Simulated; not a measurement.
Debugging a rigid scan of one bond length of CH₄OSeSi, SMILES O=C([SiH3])[SeH] (Python API).

`ch4osesi.py`:
```python
import dft as az
import matplotlib.pyplot as plt
import numpy as np

CUTOFF_EV = 'def2-SVP'
METHOD = 'MP2'

GEOMETRY = '''
O     1.60270   -1.13810    0.42920
C     0.40710   -0.67930    0.33910
Si    0.06690    1.09640   -0.07140
Se   -0.99150   -1.85470    0.62660
H    -0.68240    1.17740   -1.31580
H    -0.65190    1.73250    1.04140
H     1.40760    1.79690   -0.23060
H    -1.06640   -2.18810   -0.87430
'''

mol = az.Crystal.molecule()
for line in GEOMETRY.strip().splitlines():
    symbol, *xyz = line.split()
    mol = mol.atom(symbol, [float(v) for v in xyz])

symbols = [site.symbol for site in mol.cartesian_sites]
start = np.array([site.position_ang for site in mol.cartesian_sites])
axis = (start[3] - start[1]) / np.linalg.norm(start[3] - start[1])
moving = [3, 7]
lengths, energies = [1.57, 1.7, 1.85, 2.03, 2.31, 2.77, 3.33, 4.07], []
for length in lengths:
    xyz = start.copy()
    xyz[moving] += (length - np.linalg.norm(start[3] - start[1])) * axis
    point = az.Crystal.molecule()
    for symbol, place in zip(symbols, xyz):
        point = point.atom(symbol, place.tolist())
    model = point.calculation().basis(CUTOFF_EV).correlation(METHOD)
    rep = model.run(threads=1).report
    energies.append(rep['free_energy_ev'])
    print(f'r = {length:6.3f} A  E = {energies[-1]:.5f} eV  <S^2> = {abs(rep["mean_field"]["state"]["spin_squared"]):.3f}')

print('energy above the lowest point (eV):', [round(e - min(energies), 3) for e in energies])
plt.figure(figsize=(4.5, 3))
plt.plot(lengths, np.array(energies) - min(energies), 'o-')
plt.xlabel('bond length (A)')
plt.ylabel('E - E(min) (eV)')
plt.tight_layout()
plt.savefig('scan.png', dpi=100)
```

```console
$ python ch4osesi.py
Traceback (most recent call last):
  File "ch4osesi.py", line 35, in <module>
    model = point.calculation().basis(CUTOFF_EV).correlation(METHOD)
            ~~~~~~~~~~~~~~~~~~~~~~~~~^^^^^^^^^^^
  ...
dft.errors.InputError: .basis: cutoff (an energy: a number in eV, or e.g. 30 * az.Ry) is a number, got 'def2-SVP'
```
(Library frames cut from the traceback.)

Find the fault and give the corrected script.

The fault: the basis name must go under gaussian=. The correction:

```diff
--- before
+++ after
@@ -4,3 +4,3 @@
 
-CUTOFF_EV = 'def2-SVP'
+BASIS_SET = 'def2-SVP'
 METHOD = 'MP2'
@@ -34,3 +34,3 @@
         point = point.atom(symbol, place.tolist())
-    model = point.calculation().basis(CUTOFF_EV).correlation(METHOD)
+    model = point.calculation().basis(gaussian=BASIS_SET).correlation(METHOD)
     rep = model.run(threads=1).report
```

With that change:

```console
$ python ch4osesi.py
r =  1.570 A  E = -76296.99441 eV  <S^2> = 0.000
r =  1.700 A  E = -76298.59683 eV  <S^2> = 0.000
r =  1.850 A  E = -76299.38219 eV  <S^2> = 0.000
r =  2.030 A  E = -76299.56394 eV  <S^2> = 0.000
r =  2.310 A  E = -76299.20882 eV  <S^2> = 0.000
r =  2.770 A  E = -76298.30953 eV  <S^2> = 0.000
r =  3.330 A  E = -76297.43130 eV  <S^2> = 0.000
r =  4.070 A  E = -76296.91901 eV  <S^2> = 0.000
energy above the lowest point (eV): [2.57, 0.967, 0.182, 0.0, 0.355, 1.254, 2.133, 2.645]
```

Notes:
- Total energies depend on the basis set; only differences at equal settings carry meaning.
- The rest of the molecule is held rigid at a force-field or estimated start geometry, and the basis set is modest; single-reference methods fail as a bond breaks.
- The orbitals are restricted, so S² is zero by construction.
- Toward dissociation an unrestricted state can lie under the restricted one, by tenths of an eV for polar bonds under a functional and by 1 to 2 eV or more for others.
- S² is that of the Hartree-Fock reference.
- Wall time of the script: 35 s on 1 thread of Arm Neoverse V1 (shared host), peak memory 0.36 GiB.
